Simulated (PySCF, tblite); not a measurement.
# C₂H₉ClOSi₂: protonation

Wanted: protonation for C₂H₉ClOSi₂ (`CC[Si@@H](Cl)O[SiH3]`).

Programs: tblite 0.8.0 and PySCF 2.14.0, with routines of our own; each step states its level. All values are computed. Atoms count from 0.

1 further run of the same task is left out (for a known fault of the program).

## (1) The system as given

15 atoms, charge 0, multiplicity 1; geometry from: start built from the parent or by distance geometry.

## (2) Relaxing the molecule with GFN2-xTB

Job settings and geometry (Å):

```
{"job": {"kind": "relax", "xc": "GFN2-xTB", "basis": "xTB"}, "charge": 0, "multiplicity": 1}
C     -2.697200    -0.201700    -0.323900
C     -1.339200    -0.283800    -0.968200
Si     0.128800    -0.009400     0.208100
Cl     0.142300    -1.454000     1.614200
O      1.573800    -0.068400    -0.544600
Si     3.126800     0.408500    -0.301600
H     -2.884700     0.798800     0.110400
H     -3.471700    -0.354100    -1.074200
H     -2.843100    -0.951500     0.467200
H     -1.229500    -1.284200    -1.400000
H     -1.275300     0.432400    -1.768700
H     -0.044100     1.291700     0.903300
H      3.172600     1.889500    -0.150800
H      3.662700    -0.211000     0.941000
H      3.968800     0.013100    -1.442700
```

Started as:

```sh
> OMP_NUM_THREADS=1 python redox_run.py task.json out
```

One launch serves the whole session: the jobs run in the order shown.

What it wrote:

```text
step      E/eV     max force
  0    -574.06184    1.017
  1    -574.10264    0.410
  2    -574.11856    0.381
  3    -574.13118    0.325
  4    -574.14207    0.277
  5    -574.15254    0.283
  6    -574.16197    0.260
  7    -574.17133    0.280
  8    -574.17758    0.212
  9    -574.18147    0.166
 10    -574.18485    0.180
 11    -574.18900    0.181
 12    -574.19411    0.210
 13    -574.19806    0.128
 14    -574.19994    0.089
 15    -574.20100    0.104
 16    -574.20210    0.114
 17    -574.20331    0.112
 18    -574.20447    0.102
 19    -574.20543    0.093
 20    -574.20626    0.082
 21    -574.20706    0.068
 22    -574.20784    0.068
 23    -574.20859    0.078
 24    -574.20941    0.083
 25    -574.21038    0.096
 26    -574.21161    0.113
 27    -574.21310    0.130
 28    -574.21465    0.108
 29    -574.21600    0.087
 30    -574.21713    0.084
 31    -574.21819    0.095
 32    -574.21932    0.111
 33    -574.22070    0.100
 34    -574.22235    0.109
 35    -574.22399    0.106
 36    -574.22533    0.090
 37    -574.22649    0.083
 38    -574.22776    0.110
 39    -574.22915    0.101
 40    -574.23041    0.102
 41    -574.23101    0.101
 42    -574.23158    0.061
 43    -574.23185    0.035
 44    -574.23221    0.034
 45    -574.23234    0.027
 46    -574.23246    0.021
 47    -574.23252    0.020
 48    -574.23261    0.019
 49    -574.23269    0.020
 50    -574.23279    0.018
 51    -574.23287    0.020
 52    -574.23295    0.023
 53    -574.23301    0.020
 54    -574.23307    0.017
 55    -574.23313    0.015
 56    -574.23318    0.015
 57    -574.23321    0.015
 58    -574.23324    0.012
 59    -574.23327    0.013
 60    -574.23330    0.015
 61    -574.23333    0.018
 62    -574.23335    0.017
 63    -574.23339    0.018
 64    -574.23343    0.024
 65    -574.23349    0.017
 66    -574.23355    0.015
 67    -574.23358    0.018
 68    -574.23364    0.025
 69    -574.23372    0.029
 70    -574.23380    0.050
 71    -574.23378    0.058
 72    -574.23394    0.019
 73    -574.23398    0.020
 74    -574.23414    0.024
 75    -574.23422    0.025
 76    -574.23442    0.027
 77    -574.23448    0.029
 78    -574.23454    0.024
 79    -574.23460    0.024
 80    -574.23469    0.022
 81    -574.23478    0.025
 82    -574.23488    0.022
 83    -574.23496    0.018
 84    -574.23503    0.018
 85    -574.23508    0.019
 86    -574.23513    0.020
 87    -574.23519    0.022
 88    -574.23526    0.020
 89    -574.23533    0.016
 90    -574.23535    0.014
 91    -574.23536    0.009
```

The steps of the relaxation: (not every step is listed)

```
step  energy from step 0 (eV)  largest force (eV/Å)
   0                   0.0000                1.0171
   1                  -0.0408                0.4098
   2                  -0.0567                0.3808
   3                  -0.0693                0.3248
   4                  -0.0802                0.2769
   5                  -0.0907                0.2830
   6                  -0.1001                0.2600
   7                  -0.1095                0.2798
   8                  -0.1157                0.2117
  15                  -0.1392                0.1037
  22                  -0.1460                0.0682
  29                  -0.1542                0.0870
  36                  -0.1635                0.0905
  43                  -0.1700                0.0355
  50                  -0.1710                0.0185
  57                  -0.1714                0.0148
  64                  -0.1716                0.0239
  71                  -0.1719                0.0579
  78                  -0.1727                0.0243
  85                  -0.1732                0.0192
  86                  -0.1733                0.0197
  87                  -0.1734                0.0222
  88                  -0.1734                0.0202
  89                  -0.1735                0.0161
  90                  -0.1735                0.0136
  91                  -0.1735                0.0089
```

Distances of close pairs at the start and the end, largest changes first:

```
   bond  before (Å)  after (Å)  change (Å)
Si5–H12       1.489      1.459      -0.030
Si5–H13       1.488      1.460      -0.028
Si2–H11       1.485      1.457      -0.028
  C0–C1       1.505      1.526      +0.021
  C0–H6       1.107      1.087      -0.019
 O4–Si5       1.643      1.625      -0.018
 Si2–O4       1.630      1.615      -0.016
 C1–H10       1.076      1.091      +0.015
```

The final coordinates are the input of the step that follows.

## (3) Infrared spectrum with GFN2-xTB

Job settings and geometry (Å):

```
{"job": {"kind": "ir", "xc": "GFN2-xTB", "basis": "xTB"}, "charge": 0, "multiplicity": 1}
C     -2.595415    -0.342427    -0.490191
C     -1.132634    -0.157135    -0.884029
Si    -0.005107     0.238411     0.591845
Cl     0.044734    -1.326037     1.855168
O      1.493437     0.523498     0.062658
Si     3.035526     0.333773    -0.413260
H     -2.981860     0.558037    -0.018611
H     -3.206279    -0.558820    -1.364559
H     -2.701920    -1.164976     0.213090
H     -0.784760    -1.064394    -1.384831
H     -1.061726     0.645014    -1.620556
H     -0.371781     1.440064     1.330535
H      3.540025     1.700011    -0.500258
H      3.720204    -0.464131     0.600005
H      2.998728    -0.344908    -1.707383
```

What it wrote:

```text
mode    cm-1     km/mol
  1     -21.7      0.20
  2      25.6      0.67
  3      41.1      0.54
  4      55.7      2.33
  5     119.4      1.33
  6     186.4     10.04
  7     200.6     12.50
  8     255.6      8.47
  9     289.2      8.44
 10     475.6     33.27
 11     574.2      8.33
 12     597.5     35.53
 13     613.1     48.00
 14     624.5    153.85
 15     697.5    234.83
 16     728.0    118.92
 17     742.0     86.33
 18     763.4    280.20
 19     776.8    245.41
 20     814.8    429.96
 21     980.8     24.23
 22    1023.3     15.28
 23    1077.7     99.91
 24    1102.9    588.73
 25    1235.2      5.25
 26    1291.9     10.38
 27    1420.7      1.19
 28    1475.7      3.28
 29    1510.5      2.39
 30    1511.9      3.94
 31    2261.4    321.18
 32    2278.9    238.56
 33    2288.6    220.26
 34    2295.8    207.62
 35    2956.8     35.77
 36    2982.4     25.77
 37    3022.1     46.63
 38    3033.8     45.02
 39    3040.6     25.25
ZPE 271.514  H(298)-E 301.978  G(298)-E 175.988 kJ/mol  S 422.57 J/(mol K)
```

The strongest bands and the atoms that carry them (share of the mass-weighted mode):

| cm⁻¹ | km/mol | atoms |
| --- | --- | --- |
| 698 | 234.8 | H11 55 %, C1 16 %, Si2 16 % |
| 763 | 280.2 | H12 58 %, H14 18 %, H13 15 % |
| 777 | 245.4 | H13 47 %, H14 43 % |
| 815 | 430.0 | H14 28 %, H12 28 %, H13 25 %, Si5 14 % |
| 1103 | 588.7 | O4 73 % |
| 2261 | 321.2 | H14 83 %, H13 12 % |
| 2279 | 238.6 | H13 63 %, H12 23 % |
| 2289 | 220.3 | H11 83 % |

## (4) Geometry optimisation at PBE0-D3(BJ)/def2-SVP

Settings changed since step 3:

```diff
@@ -1,2 +1,2 @@
-{"job": {"kind": "ir", "xc": "GFN2-xTB", "basis": "xTB"}, "charge": 0, "multiplicity": 1}
+{"job": {"xc": "PBE0", "basis": "def2-SVP", "d3": "d3bj", "grid": 1, "kind": "geom"}, "charge": 0, "multiplicity": 1}
 C     -2.595415    -0.342427    -0.490191
```

What it wrote:

```text
step   0  E = -1195.16035174  max force = 0.028081
step   1  E = -1195.16776924  max force = 0.008800
step   2  E = -1195.16844311  max force = 0.002352
step   3  E = -1195.16855091  max force = 0.001334
step   4  E = -1195.16863055  max force = 0.001557
step   5  E = -1195.16889365  max force = 0.002272
step   6  E = -1195.16893081  max force = 0.000702
step   7  E = -1195.16895219  max force = 0.000494
step   8  E = -1195.16898348  max force = 0.000825
step   9  E = -1195.16897556  max force = 0.000947
step  10  E = -1195.16897612  max force = 0.000407
step  11  E = -1195.16898086  max force = 0.000227
step  12  E = -1195.16898318  max force = 0.000140
optimisation converged
```

It took 3.7 min on 1 thread of AMD EPYC, shared host; peak memory 0.57 GiB.

The steps of the relaxation:

```
step  energy from step 0 (eV)  largest force component (eV/Å)
   0                   0.0000                          1.4440
   1                  -0.2018                          0.4525
   2                  -0.2202                          0.1209
   3                  -0.2231                          0.0686
   4                  -0.2253                          0.0801
   5                  -0.2324                          0.1168
   6                  -0.2334                          0.0361
   7                  -0.2340                          0.0254
   8                  -0.2349                          0.0424
   9                  -0.2347                          0.0487
  10                  -0.2347                          0.0209
  11                  -0.2348                          0.0117
  12                  -0.2349                          0.0072
```

Close pairs (by a distance rule), those that changed most:

```
   bond  before (Å)  after (Å)  change (Å)
Si2–Cl3       2.011      2.077      +0.066
 O4–Si5       1.625      1.663      +0.038
 C1–Si2       1.899      1.863      -0.035
 Si2–O4       1.615      1.647      +0.032
Si5–H14       1.462      1.494      +0.032
Si5–H13       1.460      1.492      +0.031
Si5–H12       1.459      1.489      +0.030
Si2–H11       1.457      1.485      +0.028
```

The final coordinates are the input of the step that follows.

```
                         at the end point                value
  point group (found at 0.08 Å tolerance)                   C1
rotational constants (GHz, main isotopes)  2.533, 1.098, 0.855
                        dipole moment (D)                 1.61
```

## (5) Harmonic vibrations (C2H9ClOSi2): PBE0-D3(BJ)/def2-SVP

Job settings and geometry (Å):

```
{"job": {"xc": "PBE0", "basis": "def2-SVP", "d3": "d3bj", "grid": 2, "kind": "hessian"}, "charge": 0, "multiplicity": 1}
C     -2.510342    -0.540654    -0.613453
C     -1.075866    -0.149761    -0.957260
Si    -0.107069     0.527207     0.483473
Cl    -0.053084    -0.937475     1.955750
O      1.437691     0.894395     0.045985
Si     2.975639     0.307232    -0.188790
H     -3.090523     0.322199    -0.249474
H     -3.039970    -0.946374    -1.488598
H     -2.532927    -1.307387     0.176053
H     -0.514669    -1.016316    -1.348401
H     -1.049397     0.614947    -1.753869
H     -0.721445     1.736813     1.088005
H      3.889879     1.469908    -0.361016
H      3.404205    -0.509714     0.983314
H      3.012800    -0.539704    -1.418897
```

What it wrote:

```text
coarse grid: 13712 points
cycle   1  E = -1194.9119596682  dE =  2.869e-01  |g| = 7.426e-01  |ddm| = 3.645e+00
cycle   2  E = -1194.7505572563  dE =  1.614e-01  |g| = 1.172e+00  |ddm| = 1.657e+00
cycle   3  E = -1195.0206169449  dE = -2.701e-01  |g| = 1.283e-01  |ddm| = 1.110e+00
cycle   4  E = -1195.0243647661  dE = -3.748e-03  |g| = 3.588e-02  |ddm| = 1.762e-01
cycle   5  E = -1195.0246971860  dE = -3.324e-04  |g| = 6.868e-03  |ddm| = 4.025e-02
cycle   6  E = -1195.0247093627  dE = -1.218e-05  |g| = 1.621e-03  |ddm| = 9.998e-03
cycle   7  E = -1195.0247100491  dE = -6.864e-07  |g| = 4.484e-04  |ddm| = 2.491e-03
final grid: 117576 points
cycle   8  E = -1195.1689985741  dE = -1.129e-05  |g| = 7.709e-03  |ddm| = 1.845e-02
cycle   9  E = -1195.1689829532  dE =  1.562e-05  |g| = 1.163e-02  |ddm| = 1.594e-02
cycle  10  E = -1195.1690116687  dE = -2.872e-05  |g| = 1.019e-03  |ddm| = 9.852e-03
cycle  11  E = -1195.1690118991  dE = -2.304e-07  |g| = 1.124e-04  |ddm| = 9.514e-04
cycle  12  E = -1195.1690119023  dE = -3.153e-09  |g| = 3.001e-05  |ddm| = 1.566e-04
cycle  13  E = -1195.1690119025  dE = -2.017e-10  |g| = 1.128e-05  |ddm| = 4.509e-05
cycle  14  E = -1195.1690119025  dE = -3.956e-11  |g| = 1.698e-06  |ddm| = 1.505e-05
converged SCF energy = -1195.1690119025

mode    cm-1
  1     -24.9
  2      23.1
  3      60.9
  4      82.0
  5     136.6
  6     188.2
  7     248.6
  8     286.1
  9     332.5
 10     516.4
 11     620.7
 12     660.9
 13     712.7
 14     724.8
 15     734.3
 16     822.9
 17     841.7
 18     946.9
 19     952.6
 20     969.7
 21     981.0
 22     989.7
 23    1062.3
 24    1112.3
 25    1242.7
 26    1264.7
 27    1393.6
 28    1421.7
 29    1475.2
 30    1477.9
 31    2234.8
 32    2249.3
 33    2262.3
 34    2276.4
 35    3055.0
 36    3055.8
 37    3111.4
 38    3146.0
 39    3153.8
ZPE 280.239  H(298)-E 308.984  G(298)-E 186.369 kJ/mol  S 411.25 J/(mol K)
```

Run time: 11 min. Hardware: 1 thread of AMD EPYC, shared host; peak memory 2 GiB.

Zero-point energy 280.24 kJ/mol (xTB gave 271.51). The log holds an imaginary mode, so this geometry is no minimum and the value is not that of one.

## (6) Single point (C₂H₉ClOSi₂): B3LYP-D3(BJ)/def2-TZVP

Geometry: PBE0-D3(BJ)/def2-SVP.

Settings changed since step 5:

```diff
@@ -1,2 +1,2 @@
-{"job": {"xc": "PBE0", "basis": "def2-SVP", "d3": "d3bj", "grid": 2, "kind": "hessian"}, "charge": 0, "multiplicity": 1}
+{"job": {"kind": "sp", "xc": "B3LYP", "basis": "def2-TZVP", "d3": "d3bj", "grid": 2}, "charge": 0, "multiplicity": 1}
 C     -2.510342    -0.540654    -0.613453
```

What it wrote:

```text
coarse grid: 13712 points
cycle   1  E = -1196.2327326368  dE =  3.083e-01  |g| = 9.126e-01  |ddm| = 2.815e+00
cycle   2  E = -1195.9097494815  dE =  3.230e-01  |g| = 1.581e+00  |ddm| = 1.499e+00
cycle   3  E = -1196.3767541135  dE = -4.670e-01  |g| = 1.940e-01  |ddm| = 1.096e+00
cycle   4  E = -1196.3841354136  dE = -7.381e-03  |g| = 6.765e-02  |ddm| = 1.783e-01
cycle   5  E = -1196.3851657623  dE = -1.030e-03  |g| = 1.121e-02  |ddm| = 5.035e-02
cycle   6  E = -1196.3851921217  dE = -2.636e-05  |g| = 3.957e-03  |ddm| = 1.204e-02
cycle   7  E = -1196.3851952572  dE = -3.135e-06  |g| = 8.323e-04  |ddm| = 3.619e-03
final grid: 117576 points
cycle   8  E = -1196.3758880890  dE = -3.489e-05  |g| = 4.948e-03  |ddm| = 4.165e-02
cycle   9  E = -1196.3758838515  dE =  4.237e-06  |g| = 6.425e-03  |ddm| = 7.756e-03
cycle  10  E = -1196.3758933372  dE = -9.486e-06  |g| = 8.170e-04  |ddm| = 4.488e-03
cycle  11  E = -1196.3758934464  dE = -1.093e-07  |g| = 3.105e-04  |ddm| = 6.116e-04
cycle  12  E = -1196.3758934638  dE = -1.733e-08  |g| = 7.184e-05  |ddm| = 2.065e-04
cycle  13  E = -1196.3758934648  dE = -1.043e-09  |g| = 1.801e-05  |ddm| = 6.230e-05
converged SCF energy = -1196.3758934648
```

Run time: 38 s. Hardware: 1 thread of AMD EPYC, shared host; peak memory 0.8 GiB.

(Continued in part 2 of 3.)
